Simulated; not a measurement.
# Ca3B5: what a guessed cell relaxes into, part 3 of 3

The task: take a trial cell of Ca3B5 to zero force and stress.

DFT PBE, scalar-relativistic, plane waves, PAW. The steps go on from the part before.

### 4 Relaxation on the finer mesh

The end of the coarse run is made exact in the group found at a tolerance of 0.06 Å and reduced to its primitive cell.

Contents of input.yaml:

```yaml
crystal:
  lattice:
    - [3.787970515, 0.0, 0.0]
    - [-1.8939852575, 3.2804786948, 0.0]
    - [0.0, 0.0, 10.2769811126]
  atoms:
    - { symbol: Ca, position: [0.0, 0.0, 0.6911198817] }
    - { symbol: Ca, position: [0.0, 0.0, 0.3088801183] }
    - { symbol: Ca, position: [0.0, 0.0, 0.0] }
    - { symbol: B, position: [0.3333333333, 0.6666666667, 0.0] }
    - { symbol: B, position: [0.6666666667, 0.3333333333, 0.0] }
    - { symbol: B, position: [0.5, 0.0, 0.5] }
    - { symbol: B, position: [0.0, 0.5, 0.5] }
    - { symbol: B, position: [0.5, 0.5, 0.5] }
basis:
  ecutwfc: 420
kpoints:
  mp_grid: { grid: [12, 12, 4] }
hamiltonian:
  xc: pbe
scf:
  occupations: { method: gaussian, width: 0.1 }
output:
  forces: true
  stress: true
  eigenvalues: true
relax:
  adjacent_minimum: "off"
  f_tol: 0.01
  max_steps: 80
  cell: { stress_tol: 0.05 }
```

Run with:

```sh
> dft run input.yaml --threads 1 --pin off --max-ram 2560MiB --backend cpu --events-out ev --progress --plain --runs-dir out
```

The program printed:

```text
Warning: RAYON_NUM_THREADS=1 ignored (pool sized by the plan → 1); use --threads N
Engine: dft, x86_64-unknown-linux-gnu
Pseudopotentials: kind: paw
Pseudopotential: Ca, paw, valence charge 10, recommended cutoff 420 eV (normal), Ca.paw
Pseudopotential: B, paw, valence charge 3, recommended cutoff 420 eV (normal), B.paw
Functional definition: PBE
  parameter kappa = 0.804
  parameter beta = 0.06672455060314922
  exchange = pbe_x(kappa = kappa, mu = beta*pi^2/3)
  correlation = pbe_c(beta = beta)
Crystal: 8 atoms, lattice volume = 127.705 Å³
Basis set: ecut = 420 eV, 2507 PW (Γ), exchange–correlation on 54×54×144 points (8 copies of the dense FFT grid, shifted against one another)
Bands: 31, of which v1, the nominal top of the filled ones, is band 23 counted from 1 (22 counted from 0)
Symmetry: 24 space group operations
Space group: P6/mmm (ITA 191), of the structure as read, at distance tolerance 5.0e-5 Å
k-points: 57 of 576
Non-local potential: Ca, projectors of the file, l = 0: 3, l = 1: 2, l = 2: 2
Non-local potential: B, projectors of the file, l = 0: 2, l = 1: 2, l = 2: 1
PAW form: soft (Blöchl's): semilocal exchange-correlation on the pseudo side does not see the compensation charge
PAW one-centre angular grid: Ca, 110 points (default); XC on 64 Gauss nodes
PAW one-centre angular grid: B, 110 points (default); XC on 64 Gauss nodes
Initial density: superposition of atomic densities (neutral atoms: chi_scale 0, normalization atom), corrected by the library's trained network
Initial wavefunctions: pseudopotential atomic-orbital guess
Functional: x = pbe(κ = 0.804, μ = 0.2195149727645171), c = pbe(β = 0.06672455060314922)
SCF iter   1: F=—  HF=-6224.447498 eV  |F-HF|=—  |Δ(HF+E_count)|=         —  Δρ=7.51e-3  dr2=3.53e-1  ethr=1.77e-3  ⟨swp⟩=8.5  Hψ=9075  notcnv=0
preconditioner: auto → Kerker (q_TF=auto, 2.293 Å⁻¹)  [metal: Δε(μ)=0.060 eV  Ē_g=6.561 eV  σ=0.100 eV  W_gap=0.32  n_scr=36 (ndim 8)  ℏωp=15.1 eV  f_vac=0.000  D(μ)=1.92/eV (n_scr^D=4)]
SCF iter   2: F=—  HF=-6224.408900 eV  |F-HF|=—  |Δ(HF+E_count)|=   3.86e-2  Δρ=4.78e-3  dr2=1.66e-1  ethr=7.85e-4  ⟨swp⟩=1.5  Hψ=2257  notcnv=0  defer=35
SCF iter   3: F=—  HF=-6224.373900 eV  |F-HF|=—  |Δ(HF+E_count)|=   3.50e-2  Δρ=1.11e-3  dr2=5.75e-3  ethr=3.69e-4  ⟨swp⟩=2.1  Hψ=2412  notcnv=0  defer=36
SCF iter   4: F=—  HF=-6224.372915 eV  |F-HF|=—  |Δ(HF+E_count)|=   9.85e-4  Δρ=2.71e-4  dr2=9.27e-5  ethr=1.28e-5  ⟨swp⟩=2.0  Hψ=2779  notcnv=0  defer=104
SCF iter   5: F=—  HF=-6224.372916 eV  |F-HF|=—  |Δ(HF+E_count)|=   1.16e-6  Δρ=8.07e-5  dr2=1.18e-5  ethr=2.06e-7  ⟨swp⟩=2.0  Hψ=2436  notcnv=0  defer=104
SCF iter   6: F=—  HF=-6224.372917 eV  |F-HF|=—  |Δ(HF+E_count)|=   1.05e-6  Δρ=1.97e-5  dr2=8.43e-7  ethr=2.63e-8  ⟨swp⟩=2.2  Hψ=2272  notcnv=0  defer=104
SCF iter   7: F=-6224.372917 eV  HF=-6224.372917 eV  |F-HF|=5.06e-9  |Δ(HF+E_count)|=   1.11e-7  Δρ=5.60e-6  dr2=6.10e-8  ethr=2.22e-10  ⟨swp⟩=10.6  Hψ=8642  notcnv=0
SCF 1 converged in 7 iterations: F = -6224.372917 eV  dr2 = 6.10e-8
relax step   1: F+E_penalty+E_count = -6224.37291690 eV  Δ(F+E_penalty+E_count) = +0.000e0 eV  max|allowed force component| = 6.245e-2 eV/Å  Δτ_max = 0.0000 Å  P = +0.155 GPa  Ω = 127.705 Å³  (7 SCF iters, dr2 threshold 1.00e-7 eV, accepted)
Crystal: 8 atoms, lattice volume = 132.340 Å³
Basis set: ecut = 420 eV, 2567 PW (Γ), exchange–correlation on 54×54×144 points (8 copies of the dense FFT grid, shifted against one another)
Initial density: handed on by an earlier stage of this run
Initial wavefunctions: those handed on with the density
iter 1 solved again at ethr=7.27e-4 eV; its pass at ethr=3.10e-3 eV (dr2=3.27e-1 eV) is discarded
SCF iter   1: F=—  HF=-6224.402079 eV  |F-HF|=—  |Δ(HF+E_count)|=         —  Δρ=5.79e-3  dr2=3.34e-1  ethr=7.27e-4  ⟨swp⟩=1.0  Hψ=10271  notcnv=0
preconditioner: auto → Kerker (q_TF=auto, 2.279 Å⁻¹)  [metal: Δε(μ)=0.025 eV  Ē_g=6.601 eV  σ=0.100 eV  W_gap=0.14  n_scr=36 (ndim 8)  ℏωp=14.8 eV  f_vac=0.000  D(μ)=2.82/eV (n_scr^D=12)]
SCF iter   2: F=—  HF=-6224.384077 eV  |F-HF|=—  |Δ(HF+E_count)|=   1.80e-2  Δρ=3.21e-3  dr2=1.17e-1  ethr=7.27e-4  ⟨swp⟩=1.8  Hψ=1828  notcnv=0
SCF iter   3: F=—  HF=-6224.373744 eV  |F-HF|=—  |Δ(HF+E_count)|=   1.03e-2  Δρ=6.45e-4  dr2=7.31e-3  ethr=2.59e-4  ⟨swp⟩=2.0  Hψ=2028  notcnv=0  defer=2
SCF iter   4: F=—  HF=-6224.372874 eV  |F-HF|=—  |Δ(HF+E_count)|=   8.71e-4  Δρ=2.70e-4  dr2=2.13e-4  ethr=1.62e-5  ⟨swp⟩=1.3  Hψ=2214  notcnv=0  defer=8
SCF iter   5: F=—  HF=-6224.372832 eV  |F-HF|=—  |Δ(HF+E_count)|=   4.18e-5  Δρ=5.75e-5  dr2=7.47e-6  ethr=4.73e-7  ⟨swp⟩=2.0  Hψ=1896  notcnv=0  defer=8
SCF iter   6: F=—  HF=-6224.372833 eV  |F-HF|=—  |Δ(HF+E_count)|=   7.80e-7  Δρ=1.73e-5  dr2=8.38e-7  ethr=1.78e-9  ⟨swp⟩=9.2  Hψ=8540  notcnv=0
SCF iter   7: F=-6224.372833 eV  HF=-6224.372833 eV  |F-HF|=2.00e-9  |Δ(HF+E_count)|=   1.90e-7  Δρ=4.48e-6  dr2=3.28e-8  ethr=1.78e-9  ⟨swp⟩=4.8  Hψ=5912  notcnv=0
SCF 2 converged in 7 iterations: F = -6224.372833 eV  dr2 = 3.28e-8
relax step   2: F+E_penalty+E_count = -6224.37283275 eV  Δ(F+E_penalty+E_count) = +8.415e-5 eV  max|allowed force component| = 2.071e-1 eV/Å  Δτ_max = 0.0872 Å  P = +0.240 GPa  Ω = 132.340 Å³  energy of the carried Pulay correction = -2.463e-3 eV  (7 SCF iters, dr2 threshold 8.00e-7 eV, accepted)
Crystal: 8 atoms, lattice volume = 130.689 Å³
iter 1 solved again at ethr=1.41e-4 eV; its pass at ethr=3.10e-3 eV (dr2=6.33e-2 eV) is discarded
SCF iter   1: F=—  HF=-6224.392682 eV  |F-HF|=—  |Δ(HF+E_count)|=         —  Δρ=2.81e-3  dr2=5.62e-2  ethr=1.41e-4  ⟨swp⟩=1.0  Hψ=9727  notcnv=0
preconditioner: auto → Kerker (q_TF=auto, 2.284 Å⁻¹)  [metal: Δε(μ)=0.009 eV  Ē_g=6.578 eV  σ=0.100 eV  W_gap=0.05  n_scr=36 (ndim 8)  ℏωp=14.9 eV  f_vac=0.000  D(μ)=1.87/eV (n_scr^D=4)]
SCF iter   2: F=—  HF=-6224.388709 eV  |F-HF|=—  |Δ(HF+E_count)|=   3.97e-3  Δρ=1.60e-3  dr2=2.72e-2  ethr=1.25e-4  ⟨swp⟩=1.0  Hψ=1767  notcnv=0
SCF iter   3: F=—  HF=-6224.385305 eV  |F-HF|=—  |Δ(HF+E_count)|=   3.40e-3  Δρ=3.88e-4  dr2=1.98e-3  ethr=6.05e-5  ⟨swp⟩=1.1  Hψ=1775  notcnv=0
SCF iter   4: F=—  HF=-6224.384998 eV  |F-HF|=—  |Δ(HF+E_count)|=   3.07e-4  Δρ=1.97e-4  dr2=1.47e-4  ethr=4.39e-6  ⟨swp⟩=1.4  Hψ=1792  notcnv=0
SCF iter   5: F=—  HF=-6224.384985 eV  |F-HF|=—  |Δ(HF+E_count)|=   1.29e-5  Δρ=5.21e-5  dr2=3.88e-6  ethr=3.28e-7  ⟨swp⟩=1.7  Hψ=1818  notcnv=0
SCF iter   6: F=-6224.384985 eV  HF=-6224.384985 eV  |F-HF|=3.89e-8  |Δ(HF+E_count)|=   1.23e-7  Δρ=1.55e-5  dr2=3.96e-7  ethr=1.78e-9  ⟨swp⟩=8.2  Hψ=8366  notcnv=0
SCF 3 converged in 6 iterations: F = -6224.384985 eV  dr2 = 3.96e-7
relax step   3: F+E_penalty+E_count = -6224.38498480 eV  Δ(F+E_penalty+E_count) = -1.215e-2 eV  max|allowed force component| = 1.583e-2 eV/Å  Δτ_max = 0.0457 Å  P = -0.044 GPa  Ω = 130.689 Å³  energy of the carried Pulay correction = -1.596e-3 eV  (6 SCF iters, dr2 threshold 8.00e-7 eV, accepted)
Crystal: 8 atoms, lattice volume = 130.470 Å³
iter 1 solved again at ethr=1.16e-6 eV; its pass at ethr=3.10e-3 eV (dr2=5.23e-4 eV) is discarded
SCF iter   1: F=—  HF=-6224.385272 eV  |F-HF|=—  |Δ(HF+E_count)|=         —  Δρ=2.94e-4  dr2=5.82e-4  ethr=1.16e-6  ⟨swp⟩=2.5  Hψ=8905  notcnv=0
preconditioner: auto → Kerker (q_TF=auto, 2.285 Å⁻¹)  [metal: Δε(μ)=0.041 eV  Ē_g=6.600 eV  σ=0.100 eV  W_gap=0.22  n_scr=36 (ndim 8)  ℏωp=14.9 eV  f_vac=0.000  D(μ)=1.83/eV (n_scr^D=4)]
SCF iter   2: F=—  HF=-6224.385232 eV  |F-HF|=—  |Δ(HF+E_count)|=   4.03e-5  Δρ=1.65e-4  dr2=2.79e-4  ethr=1.16e-6  ⟨swp⟩=1.0  Hψ=1767  notcnv=0
SCF iter   3: F=—  HF=-6224.385199 eV  |F-HF|=—  |Δ(HF+E_count)|=   3.33e-5  Δρ=4.44e-5  dr2=2.33e-5  ethr=6.20e-7  ⟨swp⟩=1.0  Hψ=1769  notcnv=0
SCF iter   4: F=—  HF=-6224.385199 eV  |F-HF|=—  |Δ(HF+E_count)|=   3.22e-7  Δρ=2.47e-5  dr2=2.78e-6  ethr=5.18e-8  ⟨swp⟩=1.1  Hψ=1773  notcnv=0
SCF iter   5: F=—  HF=-6224.385199 eV  |F-HF|=—  |Δ(HF+E_count)|=   1.19e-7  Δρ=7.95e-6  dr2=8.19e-8  ethr=6.17e-9  ⟨swp⟩=2.2  Hψ=2641  notcnv=0
SCF iter   6: F=-6224.385199 eV  HF=-6224.385199 eV  |F-HF|=3.24e-10  |Δ(HF+E_count)|=   5.85e-9  Δρ=1.92e-6  dr2=6.74e-9  ethr=3.48e-11  ⟨swp⟩=5.7  Hψ=7397  notcnv=0
SCF 4 converged in 6 iterations: F = -6224.385199 eV  dr2 = 6.74e-9
relax step   4: F+E_penalty+E_count = -6224.38519928 eV  Δ(F+E_penalty+E_count) = -2.145e-4 eV  max|allowed force component| = 2.907e-3 eV/Å  Δτ_max = 0.0048 Å  P = -0.048 GPa  Ω = 130.470 Å³  energy of the carried Pulay correction = -1.480e-3 eV  (6 SCF iters, dr2 threshold 1.57e-8 eV, accepted)
Crystal: 8 atoms, lattice volume = 130.416 Å³
iter 1 solved again at ethr=1.72e-8 eV; its pass at ethr=3.10e-3 eV (dr2=7.72e-6 eV) is discarded
SCF iter   1: F=—  HF=-6224.385238 eV  |F-HF|=—  |Δ(HF+E_count)|=         —  Δρ=3.85e-5  dr2=7.75e-6  ethr=1.72e-8  ⟨swp⟩=2.5  Hψ=8718  notcnv=0
preconditioner: auto → Kerker (q_TF=auto, 2.285 Å⁻¹)  [metal: Δε(μ)=0.038 eV  Ē_g=6.604 eV  σ=0.100 eV  W_gap=0.21  n_scr=36 (ndim 8)  ℏωp=14.9 eV  f_vac=0.000  D(μ)=1.83/eV (n_scr^D=4)]
SCF iter   2: F=—  HF=-6224.385241 eV  |F-HF|=—  |Δ(HF+E_count)|=   3.43e-6  Δρ=2.23e-5  dr2=3.14e-6  ethr=1.72e-8  ⟨swp⟩=1.2  Hψ=1780  notcnv=0
SCF iter   3: F=—  HF=-6224.385241 eV  |F-HF|=—  |Δ(HF+E_count)|=   7.99e-7  Δρ=5.12e-6  dr2=2.05e-7  ethr=6.98e-9  ⟨swp⟩=2.0  Hψ=1982  notcnv=0
SCF iter   4: F=-6224.385241 eV  HF=-6224.385241 eV  |F-HF|=3.98e-9  |Δ(HF+E_count)|=   5.00e-8  Δρ=1.72e-6  dr2=6.52e-9  ethr=2.45e-11  ⟨swp⟩=3.1  Hψ=6092  notcnv=0
SCF 5 converged in 4 iterations: F = -6224.385241 eV  dr2 = 6.52e-9
relax step   5: F+E_penalty+E_count = -6224.38524056 eV  Δ(F+E_penalty+E_count) = -4.128e-5 eV  max|allowed force component| = 2.468e-4 eV/Å  Δτ_max = 0.0001 Å  P = -0.012 GPa  Ω = 130.416 Å³  energy of the carried Pulay correction = -1.452e-3 eV  (4 SCF iters, dr2 threshold 1.10e-8 eV, accepted)
Initial wavefunctions: pseudopotential atomic-orbital guess (no wavefunctions were taken with the density)
iter 1 solved again at ethr=4.46e-7 eV; its pass at ethr=3.10e-3 eV (dr2=2.01e-4 eV) is discarded
SCF iter   1: F=—  HF=-6224.387039 eV  |F-HF|=—  |Δ(HF+E_count)|=         —  Δρ=4.81e-5  dr2=3.73e-7  ethr=4.46e-7  ⟨swp⟩=3.1  Hψ=13226  notcnv=0
preconditioner: auto → Kerker (q_TF=auto, 2.285 Å⁻¹)  [metal: Δε(μ)=0.038 eV  Ē_g=6.603 eV  σ=0.100 eV  W_gap=0.21  n_scr=36 (ndim 8)  ℏωp=14.9 eV  f_vac=0.000  D(μ)=1.83/eV (n_scr^D=4)]
SCF iter   2: F=—  HF=-6224.387046 eV  |F-HF|=—  |Δ(HF+E_count)|=   7.75e-6  Δρ=2.62e-5  dr2=1.07e-7  ethr=8.29e-10  ⟨swp⟩=2.0  Hψ=2945  notcnv=0
SCF iter   3: F=—  HF=-6224.387048 eV  |F-HF|=—  |Δ(HF+E_count)|=   1.58e-6  Δρ=1.61e-6  dr2=1.92e-9  ethr=2.38e-10  ⟨swp⟩=2.0  Hψ=2385  notcnv=0
SCF iter   4: F=—  HF=-6224.387048 eV  |F-HF|=—  |Δ(HF+E_count)|=   3.53e-9  Δρ=4.01e-7  dr2=3.96e-10  ethr=4.26e-12  ⟨swp⟩=2.1  Hψ=2528  notcnv=0
SCF iter   5: F=-6224.387048 eV  HF=-6224.387048 eV  |F-HF|=1.73e-11  |Δ(HF+E_count)|=  3.18e-11  Δρ=1.24e-7  dr2=5.75e-11  ethr=1.00e-12  ⟨swp⟩=5.1  Hψ=7126  notcnv=0
SCF 6 converged in 5 iterations: F = -6224.387048 eV  dr2 = 5.75e-11
relax step   6: F+E_penalty+E_count = -6224.38704789 eV  Δ(F+E_penalty+E_count) = -1.807e-3 eV  max|allowed force component| = 2.435e-4 eV/Å  Δτ_max = 0.0000 Å  P = +0.003 GPa  Ω = 130.416 Å³  stress off target by 3.64e-2 GPa  SCF on the basis re-selected at this cell (its energy is not comparable with the rows above)  (5 SCF iters)
basis re-selected at this cell: Δ(F+E_penalty+E_count) = -1.807e-3 eV, ΔP = +0.015 GPa vs the last step (what re-selecting the basis moved, of the pressure what is left beyond the Pulay correction that the steps carried, after the strain that the cell walked since its last selection, with what the two solves' SCF thresholds leave and, on support functions, any second-order correction that the steps lacked; it is no measure of the basis error at this ecutwfc). This SCF's stress stands 3.64e-2 GPa from its target on what of the cell is left free (relax.cell.stress_tol is 5.00e-2 GPa) and its largest allowed force component is 2.44e-4 eV/Å (relax.f_tol is 1.00e-2 eV/Å): within both
SCF converged after 5 iterations
Free energy (F): -6224.387048 eV
Harris-Foulkes:  -6224.387048 eV  (|F-HF|=1.73e-11)
Internal energy: -6224.377895 eV  (E = F + TS)
E sigma→0 (E₀):  -6224.382471 eV
Entropy (-TS):   -0.009153 eV (-1.144 meV/atom)
Fermi energy:    7.899909 eV
--- Per-component energies (eV) ---
  E_band       = -388.149587
  E_kinetic    = 1068.937223
  E_local      = -2552.096431  (includes V_loc(G=0)·N_el)
  E_nonlocal   = 251.713417
  E_hartree    = 875.316671
  E_xc         = -568.962360
  E_vxc        = -700.165637  (∫ρ·V_xc dr)
  E_paw        = -2968.070429  (= ΣΔE_a)
  E_vpaw       = -207.171326  (= ΣTr[D̂ρ^β])
  E_aug_tail   = -0.000030  (compensation charges beyond the density's cutoff)
  E_ewald      = -2331.215954
  E_smearing   = -0.009153  (= −TS)
  E_closure    = -0.000000  (closes the sum)
  Σ components = -6224.387048   (vs F -6224.387048, Δ=0.00e0)
--- Forces (eV/Å), atoms counted from 1 ---
  atom   1  Ca     0.00000000     0.00000000    -0.00024351
  atom   2  Ca    -0.00000000    -0.00000000     0.00024351
  atom   3  Ca     0.00000000    -0.00000000     0.00000000
  atom   4  B      0.00000000     0.00000000    -0.00000000
  atom   5  B      0.00000000    -0.00000000     0.00000000
  atom   6  B      0.00000000     0.00000000     0.00000000
  atom   7  B      0.00000000    -0.00000000     0.00000000
  atom   8  B      0.00000000     0.00000000     0.00000000
  max |Σ_I F_I| component: 7.40e-17 eV/Å
--- Stress (GPa, compression-positive) ---
       -0.013694      -0.000000      -0.000000
       -0.000000      -0.013694      -0.000000
       -0.000000      -0.000000       0.036387
  P = ⅓ Tr σ = 0.0030 GPa (0.030 kbar)
--- Band table (eV; the first three rows and the last of 57) ---
  k-point 0: bands = ["-33.5607", "-33.5577", "-31.8034", "-14.7020", "-14.6416", "-14.5288", "-14.5288", "-14.5215", "-14.5215", "-13.1699", "-13.1699", "-12.9984", "-4.3160", "-1.7003", "1.7910", "2.4413", "4.0475", "4.0475", "4.6939", "5.2612", "5.2612", "6.3046", "7.8025", "7.8025", "8.5102", "8.6656", "9.3528", "9.5234", "9.5234", "11.2861", "11.2861"]
  k-point 1: bands = ["-33.5606", "-33.5578", "-31.8034", "-14.7081", "-14.6351", "-14.5287", "-14.5287", "-14.5216", "-14.5216", "-13.1699", "-13.1699", "-12.9989", "-4.3153", "-1.7029", "1.7910", "2.4810", "4.0475", "4.0475", "4.5023", "5.2610", "5.2610", "6.6899", "7.8013", "7.8013", "8.2431", "8.5101", "9.5281", "9.5281", "9.5957", "11.2306", "11.3771"]
  k-point 2: bands = ["-33.5606", "-33.5578", "-31.8034", "-14.7133", "-14.6296", "-14.5287", "-14.5287", "-14.5216", "-14.5216", "-13.1699", "-13.1699", "-12.9994", "-4.3145", "-1.7055", "1.7909", "2.5240", "4.0475", "4.0475", "4.3414", "5.2607", "5.2607", "7.3757", "7.5568", "7.8001", "7.8001", "8.5100", "9.5329", "9.5329", "9.7961", "10.9493", "11.5375"]
  k-point 56: bands = ["-33.5432", "-33.5405", "-31.7717", "-14.6638", "-14.6494", "-14.6494", "-14.6388", "-14.6388", "-14.5956", "-13.4947", "-13.4947", "-12.9420", "-1.7839", "-1.7839", "1.2602", "1.8634", "1.8634", "4.2294", "5.5196", "5.5196", "6.1889", "6.1889", "8.1731", "8.1731", "9.2154", "9.5337", "9.5337", "10.1826", "10.1826", "10.2885", "10.2885"]
--- Relaxed structure (5 steps of the walk, 5 accepted, 1 SCFs on fresh bases) ---
  F+E_penalty+E_count = -6224.38704789 eV   max|allowed force component| = 2.435e-4 eV/Å   (the final SCF, on the basis selected at the relaxed cell)
  cell:  # Å, volume = 130.4164 Å³
    - [3.7845613887293763, -2.996990019607091e-33, 3.114696576268397e-33]
    - [-1.8922806943646882, 3.277526304821354, -1.5573482881341986e-33]
    - [8.450350328472705e-33, 0.0, 10.514057609879874]
  atoms:
    - { symbol: Ca, position: [-1.7914124691742784e-33, -5.7883215567320735e-34, 0.687545123141296] }
    - { symbol: Ca, position: [-6.840872910117606e-36, -1.0093634156773681e-33, 0.312454876858704] }
    - { symbol: Ca, position: [1.1610378557951043e-33, 1.0552296720698568e-33, -8.439849489700653e-20] }
    - { symbol: B, position: [0.33333333333333326, 0.6666666666666666, -8.439849489700653e-20] }
    - { symbol: B, position: [0.6666666666666667, 0.33333333333333326, -8.439849489700653e-20] }
    - { symbol: B, position: [0.5, -1.0916169021412313e-34, 0.5] }
    - { symbol: B, position: [-1.1164240001018737e-33, 0.5, 0.5] }
    - { symbol: B, position: [0.5, 0.5, 0.5] }
```

It took 81 s on 1 thread of AMD EPYC 7B13 (Zen 3), shared host; peak memory 0.54 GiB.

Step by step:

```csv
step,E - E(step 1) (eV/cell),largest force component (eV/Å),pressure (GPa),volume (Å³)
1,0.0000,0.0624,0.16,127.71
2,0.0001,0.2071,0.24,132.34
3,-0.0121,0.0158,-0.04,130.69
4,-0.0123,0.0029,-0.05,130.47
5,-0.0123,0.0002,-0.01,130.42
6,-0.0141,0.0002,0.00,130.42
```

Step 1 is the start. Step 6 repeats the geometry before it on a plane-wave basis chosen anew for that cell, so its energy need not be comparable with the rows above.

|  | before | after | change |
| --- | --- | --- | --- |
| a (Å) | 3.788 | 3.785 | -0.1 % |
| b (Å) | 3.788 | 3.785 | -0.1 % |
| c (Å) | 10.277 | 10.514 | +2.3 % |
| volume (Å³/atom) | 15.96 | 16.30 | +2.1 % |
| shortest distance (Å) | 1.894 | 1.892 | -0.1 % |
| space group (0.01 Å) | P6/mmm | P6/mmm | same |

The run keeps the 24 symmetry operations of the start, so it could not have lowered the symmetry.

### 5 A further run, with the input changed

Changes to input.yaml since step 4:

```diff
@@ -22,6 +22,8 @@
   occupations: { method: gaussian, width: 0.1 }
+  convergence: { dr2_threshold: 1.0e-14 }
+  max_iter: 60
 output:
   forces: true
+  eigenvalues: true
   stress: true
-  eigenvalues: true
 relax:
```

Run with:

```sh
> dft run input.yaml --threads 1 --pin off --max-ram 2560MiB --backend cpu --events-out ev --progress --plain --runs-dir out
```

The program printed (excerpt; [...] marks lines left out):

```text
Warning: RAYON_NUM_THREADS=1 ignored (pool sized by the plan → 1); use --threads N
[...]
[... 4 set-up lines as earlier in the session ...]
[...]
Crystal: 8 atoms, lattice volume = 127.705 Å³
[...]
    - { symbol: Ca, position: [2.272072596679566e-33, 3.180060443212547e-35, 0.31245590609361273] }
    - { symbol: Ca, position: [-1.790525766817172e-33, -9.075403264860431e-34, -1.0549811862125816e-20] }
    - { symbol: B, position: [0.3333333333333333, 0.6666666666666667, -1.0549811862125816e-20] }
    - { symbol: B, position: [0.6666666666666667, 0.3333333333333333, -1.0549811862125816e-20] }
    - { symbol: B, position: [0.5, 3.44914248071515e-34, 0.5] }
    - { symbol: B, position: [0.0, 0.5, 0.5] }
    - { symbol: B, position: [0.5, 0.5, 0.5] }
```

Wall time 1.9 min (1 thread of AMD EPYC 7B13 (Zen 3), shared host); peak memory 0.53 GiB.

### 6 Checking the result

The run converged and reported no error. That alone doesn't make the input a sound one.

The suspect setting: scf.convergence.dr2_threshold is 1.0e-14. The risk: threshold needlessly tight. No harm here: the energy lies within 1 meV an atom of the sound run's.

The way back: delete scf.convergence.dr2_threshold (the default then holds).

| run | ending | energy change | pressure (GPa) | gap (eV) | force (eV/Å) | cycles | time |
| --- | --- | --- | --- | --- | --- | --- | --- |
| step 4 | converged | 0 | 0.0 | 0.00 | 0.00 | - | 81 s |
| altered | converged | 0.0 meV/atom | 0.0 | 0.00 | 0.00 | - | 1.9 min |

With the changed convergence setting the energy agrees within 0.5 meV/atom. Cost: 1.9 min against 81 s.

### 7 Summary of results

What follows sums up all 3 parts. Changes of volume or cell count from the first structure of part 1.

| quantity | value |
| --- | --- |
| symmetry at the end (tolerance 0.05 Å) | space group P6/mmm (No. 191) |
| conventional cell | a = 3.785 Å, b = 3.785 Å, c = 10.514 Å, α = 90.00°, β = 90.00°, γ = 120.00° |
| volume | 16.30 Å³/atom |
| energy over the elements | +0.72 eV/atom |
| gap on the mesh | none (metal) |

In words: The symmetry goes from space group P-62m (No. 189) to space group P6/mmm (No. 191), and the volume per atom grows by 8.7 % from the first guess. With a positive formation energy it can't be a ground state. No finished test with a distortion of lower symmetry is shown, so the end may be a saddle point.
